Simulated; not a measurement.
# Ga2HN2: the cost of one run

Method: DFT PBE+D3(BJ), scalar-relativistic, plane waves, PAW.

25 further runs of the same task are left out: 1 that didn't finish, 24 set aside as unsound or not needed.

### Step 1. The structure to begin with

It takes space group P-6m2 (No. 187, hexagonal). Conventional cell: a = 3.207 Å, b = 3.207 Å, c = 28.000 Å, α = 90.00°, β = 90.00°, γ = 120.00°. Ga (site symmetry -6m2) has 3 N at 1.85 Å as nearest neighbours. N (site symmetry -6m2) is surrounded by 3 Ga at 1.85 Å.

Coordinates:

```cif
data_structure
_symmetry_space_group_name_H-M 'P 1'
_symmetry_Int_Tables_number 1
_cell_length_a 3.2066
_cell_length_b 3.2066
_cell_length_c 28.0000
_cell_angle_alpha 90.000
_cell_angle_beta 90.000
_cell_angle_gamma 120.000
_cell_volume 249.33
loop_
_atom_site_label
_atom_site_type_symbol
_atom_site_fract_x
_atom_site_fract_y
_atom_site_fract_z
_atom_site_occupancy
Ga1 Ga 0.33333 0.66667 0.50000 1
N1 N 0.66667 0.33333 0.50000 1
```

This sheet was relaxed beforehand with the same method; its gap on the mesh is 2.19 eV.

### Step 3. Plan of the scan

Atoms count from 1 in the order of the input.

H2 lies flat over one site of a rigid substrate while its bond length and height are varied.

- distance H9-H10: 8 values from 0.650 to 2.650 Å
- height of the H2 axis above the plane of Ga1: 9 values from 0.45 to 3.60 Å

Nothing else is relaxed. Points are written as (first, second).

(The set-up runs are not shown.)

### Step 4. Grid point (0.750 Å, 3.60 Å)

input.yaml reads:

```yaml
crystal:
  lattice:
    - [6.4131457415, -1.0e-10, 0.0]
    - [-3.2065728707, 5.5539471303, 0.0]
    - [0.0, 0.0, 18.0]
  atoms:
    - { symbol: Ga, position: [0.1666666667, 0.3333333333, 0.2222222222] }
    - { symbol: Ga, position: [0.1666666667, 0.8333333333, 0.2222222222] }
    - { symbol: Ga, position: [0.6666666667, 0.3333333333, 0.2222222222] }
    - { symbol: Ga, position: [0.6666666667, 0.8333333333, 0.2222222222] }
    - { symbol: "N", position: [0.3333333333, 0.1666666667, 0.2222222222] }
    - { symbol: "N", position: [0.3333333333, 0.6666666667, 0.2222222222] }
    - { symbol: "N", position: [0.8333333333, 0.1666666667, 0.2222222222] }
    - { symbol: "N", position: [0.8333333333, 0.6666666667, 0.2222222222] }
    - { symbol: H, position: [0.8084736284, 0.8084736593, 0.4222222222] }
    - { symbol: H, position: [0.6915263716, 0.6915263407, 0.4222222222] }
basis:
  ecutwfc: 420
kpoints:
  mp_grid: { grid: [6, 6, 1] }
hamiltonian:
  xc: pbe
  pseudopotentials: { kind: paw, paw: { folder: soft_1 } }
  dispersion: d3bj
scf:
  occupations: { method: gaussian, width: 0.05 }
output:
  forces: true
  eigenvalues: true
efield:
  axis: 3
  dipole_correction: true
  ramp_width: 0.04
```

Run with:

```sh
dft run input.yaml --threads 1 --pin off --max-ram 3072MiB --backend cpu --events-out ev --progress --plain --runs-dir out
```

What time and memory should one allow on 1 thread of Intel Xeon 6975P-C (Granite Rapids), shared host?

About 22 s, with a peak of 0.82 GiB.
